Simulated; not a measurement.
# Si64BC63 defect cell: relaxing the atoms and single point

Aim: for Si64BC63 defect cell, 3 runs in a chain (relaxing the atoms and single point).

Computed with an electronic-structure code (DFT PBE, scalar-relativistic, plane waves, PAW, and further levels as typed in the inputs, unless a step's input says otherwise).

2 further runs of the same task are left out: 2 for a known fault of the program.

## (1) Starting point

Symmetry: P3m1, No. 156, trigonal system. Conventional cell: a = 12.316 Å, b = 12.316 Å, c = 10.082 Å, α = 90.00°, β = 90.00°, γ = 120.00°. Around Si (site symmetry m) lie 4 C at 1.89 Å. Si (site symmetry 1) has 4 C at 1.89 Å as nearest neighbours. Around Si (site symmetry 3m) lie 4 C at 1.89 Å. Around C (site symmetry m) lie 4 Si at 1.89 Å. C (site symmetry 1) is surrounded by 4 Si at 1.89 Å. Only part of the 40 independent sites is listed.

The input asks for a charge of -1 e on the cell.

As a file:

```
Si C B
1.0
    12.31600    0.00000    0.00000
    -6.15800   10.66597    0.00000
     0.00000    0.00000   10.08200
Si C B
64 63 1
Direct
  0.00000 0.00000 0.00000
  0.00000 0.25000 0.00000
  0.00000 0.50000 0.00000
  0.00000 0.75000 0.00000
  0.25000 0.00000 0.00000
  0.25000 0.25000 0.00000
  0.25000 0.50000 0.00000
  0.25000 0.75000 0.00000
  0.50000 0.00000 0.00000
  0.50000 0.25000 0.00000
  0.50000 0.50000 0.00000
  0.50000 0.75000 0.00000
  0.75000 0.00000 0.00000
  0.75000 0.25000 0.00000
  0.75000 0.50000 0.00000
  0.75000 0.75000 0.00000
  0.08333 0.16667 0.25000
  0.08333 0.41667 0.25000
  0.08333 0.66667 0.25000
  0.08333 0.91667 0.25000
  0.33333 0.16667 0.25000
  0.33333 0.41667 0.25000
  0.33333 0.66667 0.25000
  0.33333 0.91667 0.25000
  0.58333 0.16667 0.25000
  0.58333 0.41667 0.25000
  0.58333 0.66667 0.25000
  0.58333 0.91667 0.25000
  0.83333 0.16667 0.25000
  0.83333 0.41667 0.25000
  0.83333 0.66667 0.25000
  0.83333 0.91667 0.25000
  0.16667 0.08333 0.50000
  0.16667 0.33333 0.50000
  0.16667 0.58333 0.50000
  0.16667 0.83333 0.50000
  0.41667 0.08333 0.50000
  0.41667 0.33333 0.50000
  0.41667 0.58333 0.50000
  0.41667 0.83333 0.50000
  0.66667 0.08333 0.50000
  0.66667 0.33333 0.50000
  0.66667 0.58333 0.50000
  0.66667 0.83333 0.50000
  0.91667 0.08333 0.50000
  0.91667 0.33333 0.50000
  0.91667 0.58333 0.50000
  0.91667 0.83333 0.50000
  0.08333 0.16667 0.75000
  0.08333 0.41667 0.75000
  0.08333 0.66667 0.75000
  0.08333 0.91667 0.75000
  0.33333 0.16667 0.75000
  0.33333 0.41667 0.75000
  0.33333 0.66667 0.75000
  0.33333 0.91667 0.75000
  0.58333 0.16667 0.75000
  0.58333 0.41667 0.75000
  0.58333 0.66667 0.75000
  0.58333 0.91667 0.75000
  0.83333 0.16667 0.75000
  0.83333 0.41667 0.75000
  0.83333 0.66667 0.75000
  0.83333 0.91667 0.75000
  0.00000 0.00000 0.18750
  0.00000 0.25000 0.18750
  0.00000 0.50000 0.18750
  0.00000 0.75000 0.18750
  0.25000 0.00000 0.18750
  0.25000 0.25000 0.18750
  0.25000 0.50000 0.18750
  0.25000 0.75000 0.18750
  0.50000 0.00000 0.18750
  0.50000 0.25000 0.18750
  0.50000 0.50000 0.18750
  0.50000 0.75000 0.18750
  0.75000 0.00000 0.18750
  0.75000 0.25000 0.18750
  0.75000 0.50000 0.18750
  0.75000 0.75000 0.18750
  0.08333 0.41667 0.43750
  0.08333 0.66667 0.43750
  0.08333 0.91667 0.43750
  0.33333 0.16667 0.43750
  0.33333 0.41667 0.43750
  0.33333 0.66667 0.43750
  0.33333 0.91667 0.43750
  0.58333 0.16667 0.43750
  0.58333 0.41667 0.43750
  0.58333 0.66667 0.43750
  0.58333 0.91667 0.43750
  0.83333 0.16667 0.43750
  0.83333 0.41667 0.43750
  0.83333 0.66667 0.43750
  0.83333 0.91667 0.43750
  0.16667 0.08333 0.68750
  0.16667 0.33333 0.68750
  0.16667 0.58333 0.68750
  0.16667 0.83333 0.68750
  0.41667 0.08333 0.68750
  0.41667 0.33333 0.68750
  0.41667 0.58333 0.68750
  0.41667 0.83333 0.68750
  0.66667 0.08333 0.68750
  0.66667 0.33333 0.68750
  0.66667 0.58333 0.68750
  0.66667 0.83333 0.68750
  0.91667 0.08333 0.68750
  0.91667 0.33333 0.68750
  0.91667 0.58333 0.68750
  0.91667 0.83333 0.68750
  0.08333 0.16667 0.93750
  0.08333 0.41667 0.93750
  0.08333 0.66667 0.93750
  0.08333 0.91667 0.93750
  0.33333 0.16667 0.93750
  0.33333 0.41667 0.93750
  0.33333 0.66667 0.93750
  0.33333 0.91667 0.93750
  0.58333 0.16667 0.93750
  0.58333 0.41667 0.93750
  0.58333 0.66667 0.93750
  0.58333 0.91667 0.93750
  0.83333 0.16667 0.93750
  0.83333 0.41667 0.93750
  0.83333 0.66667 0.93750
  0.83333 0.91667 0.93750
  0.08333 0.16667 0.43750
```

## (2) Relaxing the atoms: Si64BC63 defect cell, no spin, charge -1

input.yaml reads:

```yaml
crystal:
  lattice:
    - [12.316, 0.0, 0.0]
    - [-6.158, 10.6659688732, 0.0]
    - [0.0, 0.0, 10.082]
  atoms:
    - { symbol: Si, position: [0.0, 0.0, 0.0] }
    - { symbol: Si, position: [0.0, 0.25, 0.0] }
    - { symbol: Si, position: [0.0, 0.5, 0.0] }
    - { symbol: Si, position: [0.0, 0.75, 0.0] }
    - { symbol: Si, position: [0.25, 0.0, 0.0] }
    - { symbol: Si, position: [0.25, 0.25, 0.0] }
    - { symbol: Si, position: [0.25, 0.5, 0.0] }
    - { symbol: Si, position: [0.25, 0.75, 0.0] }
    - { symbol: Si, position: [0.5, 0.0, 0.0] }
    - { symbol: Si, position: [0.5, 0.25, 0.0] }
    - { symbol: Si, position: [0.5, 0.5, 0.0] }
    - { symbol: Si, position: [0.5, 0.75, 0.0] }
    - { symbol: Si, position: [0.75, 0.0, 0.0] }
    - { symbol: Si, position: [0.75, 0.25, 0.0] }
    - { symbol: Si, position: [0.75, 0.5, 0.0] }
    - { symbol: Si, position: [0.75, 0.75, 0.0] }
    - { symbol: C, position: [0.0, 0.0, 0.1875] }
    - { symbol: C, position: [0.0, 0.25, 0.1875] }
    - { symbol: C, position: [0.0, 0.5, 0.1875] }
    - { symbol: C, position: [0.0, 0.75, 0.1875] }
    - { symbol: C, position: [0.25, 0.0, 0.1875] }
    - { symbol: C, position: [0.25, 0.25, 0.1875] }
    - { symbol: C, position: [0.25, 0.5, 0.1875] }
    - { symbol: C, position: [0.25, 0.75, 0.1875] }
    - { symbol: C, position: [0.5, 0.0, 0.1875] }
    - { symbol: C, position: [0.5, 0.25, 0.1875] }
    - { symbol: C, position: [0.5, 0.5, 0.1875] }
    - { symbol: C, position: [0.5, 0.75, 0.1875] }
    - { symbol: C, position: [0.75, 0.0, 0.1875] }
    - { symbol: C, position: [0.75, 0.25, 0.1875] }
    - { symbol: C, position: [0.75, 0.5, 0.1875] }
    - { symbol: C, position: [0.75, 0.75, 0.1875] }
    - { symbol: Si, position: [0.0833333332, 0.1666666668, 0.25] }
    - { symbol: Si, position: [0.0833333332, 0.4166666667, 0.25] }
    - { symbol: Si, position: [0.0833333332, 0.6666666668, 0.25] }
    - { symbol: Si, position: [0.0833333332, 0.9166666668, 0.25] }
    - { symbol: Si, position: [0.3333333333, 0.1666666668, 0.25] }
    - { symbol: Si, position: [0.3333333333, 0.4166666667, 0.25] }
    - { symbol: Si, position: [0.3333333333, 0.6666666668, 0.25] }
    - { symbol: Si, position: [0.3333333333, 0.9166666668, 0.25] }
    - { symbol: Si, position: [0.5833333332, 0.1666666668, 0.25] }
    - { symbol: Si, position: [0.5833333332, 0.4166666667, 0.25] }
    - { symbol: Si, position: [0.5833333332, 0.6666666668, 0.25] }
    - { symbol: Si, position: [0.5833333332, 0.9166666668, 0.25] }
    - { symbol: Si, position: [0.8333333332, 0.1666666668, 0.25] }
    - { symbol: Si, position: [0.8333333332, 0.4166666667, 0.25] }
    - { symbol: Si, position: [0.8333333332, 0.6666666668, 0.25] }
    - { symbol: Si, position: [0.8333333332, 0.9166666668, 0.25] }
    - { symbol: B, position: [0.0833333332, 0.1666666668, 0.4375] }
    - { symbol: C, position: [0.0833333332, 0.4166666667, 0.4375] }
    - { symbol: C, position: [0.0833333332, 0.6666666668, 0.4375] }
    - { symbol: C, position: [0.0833333332, 0.9166666668, 0.4375] }
    - { symbol: C, position: [0.3333333333, 0.1666666668, 0.4375] }
    - { symbol: C, position: [0.3333333333, 0.4166666667, 0.4375] }
    - { symbol: C, position: [0.3333333333, 0.6666666668, 0.4375] }
    - { symbol: C, position: [0.3333333333, 0.9166666668, 0.4375] }
    - { symbol: C, position: [0.5833333332, 0.1666666668, 0.4375] }
    - { symbol: C, position: [0.5833333332, 0.4166666667, 0.4375] }
    - { symbol: C, position: [0.5833333332, 0.6666666668, 0.4375] }
    - { symbol: C, position: [0.5833333332, 0.9166666668, 0.4375] }
    - { symbol: C, position: [0.8333333332, 0.1666666668, 0.4375] }
    - { symbol: C, position: [0.8333333332, 0.4166666667, 0.4375] }
    - { symbol: C, position: [0.8333333332, 0.6666666668, 0.4375] }
    - { symbol: C, position: [0.8333333332, 0.9166666668, 0.4375] }
    - { symbol: Si, position: [0.1666666668, 0.0833333332, 0.5] }
    - { symbol: Si, position: [0.1666666668, 0.3333333333, 0.5] }
    - { symbol: Si, position: [0.1666666668, 0.5833333332, 0.5] }
    - { symbol: Si, position: [0.1666666668, 0.8333333332, 0.5] }
    - { symbol: Si, position: [0.4166666667, 0.0833333332, 0.5] }
    - { symbol: Si, position: [0.4166666667, 0.3333333333, 0.5] }
    - { symbol: Si, position: [0.4166666667, 0.5833333332, 0.5] }
    - { symbol: Si, position: [0.4166666667, 0.8333333332, 0.5] }
    - { symbol: Si, position: [0.6666666668, 0.0833333332, 0.5] }
    - { symbol: Si, position: [0.6666666668, 0.3333333333, 0.5] }
    - { symbol: Si, position: [0.6666666668, 0.5833333332, 0.5] }
    - { symbol: Si, position: [0.6666666668, 0.8333333332, 0.5] }
    - { symbol: Si, position: [0.9166666668, 0.0833333332, 0.5] }
    - { symbol: Si, position: [0.9166666668, 0.3333333333, 0.5] }
    - { symbol: Si, position: [0.9166666668, 0.5833333332, 0.5] }
    - { symbol: Si, position: [0.9166666668, 0.8333333332, 0.5] }
    - { symbol: C, position: [0.1666666668, 0.0833333332, 0.6875] }
    - { symbol: C, position: [0.1666666668, 0.3333333333, 0.6875] }
    - { symbol: C, position: [0.1666666668, 0.5833333332, 0.6875] }
    - { symbol: C, position: [0.1666666668, 0.8333333332, 0.6875] }
    - { symbol: C, position: [0.4166666667, 0.0833333332, 0.6875] }
    - { symbol: C, position: [0.4166666667, 0.3333333333, 0.6875] }
    - { symbol: C, position: [0.4166666667, 0.5833333332, 0.6875] }
    - { symbol: C, position: [0.4166666667, 0.8333333332, 0.6875] }
    - { symbol: C, position: [0.6666666668, 0.0833333332, 0.6875] }
    - { symbol: C, position: [0.6666666668, 0.3333333333, 0.6875] }
    - { symbol: C, position: [0.6666666668, 0.5833333332, 0.6875] }
    - { symbol: C, position: [0.6666666668, 0.8333333332, 0.6875] }
    - { symbol: C, position: [0.9166666668, 0.0833333332, 0.6875] }
    - { symbol: C, position: [0.9166666668, 0.3333333333, 0.6875] }
    - { symbol: C, position: [0.9166666668, 0.5833333332, 0.6875] }
    - { symbol: C, position: [0.9166666668, 0.8333333332, 0.6875] }
    - { symbol: Si, position: [0.0833333332, 0.1666666668, 0.75] }
    - { symbol: Si, position: [0.0833333332, 0.4166666667, 0.75] }
    - { symbol: Si, position: [0.0833333332, 0.6666666668, 0.75] }
    - { symbol: Si, position: [0.0833333332, 0.9166666668, 0.75] }
    - { symbol: Si, position: [0.3333333333, 0.1666666668, 0.75] }
    - { symbol: Si, position: [0.3333333333, 0.4166666667, 0.75] }
    - { symbol: Si, position: [0.3333333333, 0.6666666668, 0.75] }
    - { symbol: Si, position: [0.3333333333, 0.9166666668, 0.75] }
    - { symbol: Si, position: [0.5833333332, 0.1666666668, 0.75] }
    - { symbol: Si, position: [0.5833333332, 0.4166666667, 0.75] }
    - { symbol: Si, position: [0.5833333332, 0.6666666668, 0.75] }
    - { symbol: Si, position: [0.5833333332, 0.9166666668, 0.75] }
    - { symbol: Si, position: [0.8333333332, 0.1666666668, 0.75] }
    - { symbol: Si, position: [0.8333333332, 0.4166666667, 0.75] }
    - { symbol: Si, position: [0.8333333332, 0.6666666668, 0.75] }
    - { symbol: Si, position: [0.8333333332, 0.9166666668, 0.75] }
    - { symbol: C, position: [0.0833333332, 0.1666666668, 0.9375] }
    - { symbol: C, position: [0.0833333332, 0.4166666667, 0.9375] }
    - { symbol: C, position: [0.0833333332, 0.6666666668, 0.9375] }
    - { symbol: C, position: [0.0833333332, 0.9166666668, 0.9375] }
    - { symbol: C, position: [0.3333333333, 0.1666666668, 0.9375] }
    - { symbol: C, position: [0.3333333333, 0.4166666667, 0.9375] }
    - { symbol: C, position: [0.3333333333, 0.6666666668, 0.9375] }
    - { symbol: C, position: [0.3333333333, 0.9166666668, 0.9375] }
    - { symbol: C, position: [0.5833333332, 0.1666666668, 0.9375] }
    - { symbol: C, position: [0.5833333332, 0.4166666667, 0.9375] }
    - { symbol: C, position: [0.5833333332, 0.6666666668, 0.9375] }
    - { symbol: C, position: [0.5833333332, 0.9166666668, 0.9375] }
    - { symbol: C, position: [0.8333333332, 0.1666666668, 0.9375] }
    - { symbol: C, position: [0.8333333332, 0.4166666667, 0.9375] }
    - { symbol: C, position: [0.8333333332, 0.6666666668, 0.9375] }
    - { symbol: C, position: [0.8333333332, 0.9166666668, 0.9375] }
total_charge: -1
scf:
  occupations: { method: fixed }
output:
  forces: true
  stress: false
  eigenvalues: true
  efg: {}
  charged_corrections: { epsilon: 10.0 }
hamiltonian:
  xc: pbe
  pseudopotentials: { kind: paw, paw: { folder: soft_1 } }
kpoints:
  mp_grid: { grid: [1, 1, 1] }
basis:
  ecutwfc: 450
relax:
  f_tol: 0.02
  max_steps: 40
```

On the command line:

```
$ dft run input.yaml --threads 8 --pin off --max-ram 22528MiB --backend cpu --events-out ev --progress --plain --runs-dir out
```

Output, shortened:

```text
Warning: RAYON_NUM_THREADS=8 ignored (pool sized by the plan → 8); use --threads N
[...]
Pseudopotentials: kind: paw
Pseudopotential: Si, paw, valence charge 4, recommended cutoff 420 eV (normal), <dir>
Pseudopotential: C, paw, valence charge 4, recommended cutoff 420 eV (normal), <dir>
Pseudopotential: B, paw, valence charge 3, recommended cutoff 420 eV (normal), <dir>
Functional definition: PBE
[...]
Crystal: 128 atoms, lattice volume = 1324.392 Å³
Basis set: ecut = 450 eV, 28679 PW (Γ), exchange–correlation on 180×180×144 points (8 copies of the dense FFT grid, shifted against one another)
Bands: 384, of which v1, the nominal top of the filled ones, is band 256 counted from 1 (255 counted from 0)
Symmetry: 6 space group operations
[...]
    - { symbol: C, position: [0.33334715762089395, 0.6666943152417879, 0.9372358820618453] }
    - { symbol: C, position: [0.33334715762089395, 0.9166528423791062, 0.9372358820618453] }
    - { symbol: C, position: [0.5833594201385913, 0.1667188402771826, 0.9372728839656048] }
    - { symbol: C, position: [0.5834086541831576, 0.41670432709157884, 0.9371295233099811] }
    - { symbol: C, position: [0.5833594201385913, 0.6666405798614088, 0.9372728839656048] }
    - { symbol: C, position: [0.5833056847582122, 0.9166528423791062, 0.9372358820618453] }
    - { symbol: C, position: [0.832755426290426, 0.1666750528965073, 0.937039570879631] }
    - { symbol: C, position: [0.8332956729084212, 0.41670432709157884, 0.9371295233099811] }
    - { symbol: C, position: [0.8332956729084212, 0.6665913458168425, 0.9371295233099811] }
    - { symbol: C, position: [0.8327554262904259, 0.9160803733939186, 0.937039570879631] }
```

It took 14 s on 8 threads of AMD EPYC 9R45 (Zen 5), shared host; peak memory 2 GiB.

Relaxation path:

| step | energy from step 1 (eV/cell) | largest force component (eV/Å) |
| --- | --- | --- |
| 1 | 0.0000 | 0.7594 |
| 2 | -0.1496 | 0.3375 |
| 3 | -0.1830 | 0.0314 |
| 4 | -0.1835 | 0.0093 |

Step 1 is the start.

(Continued in part 2 of 3.)
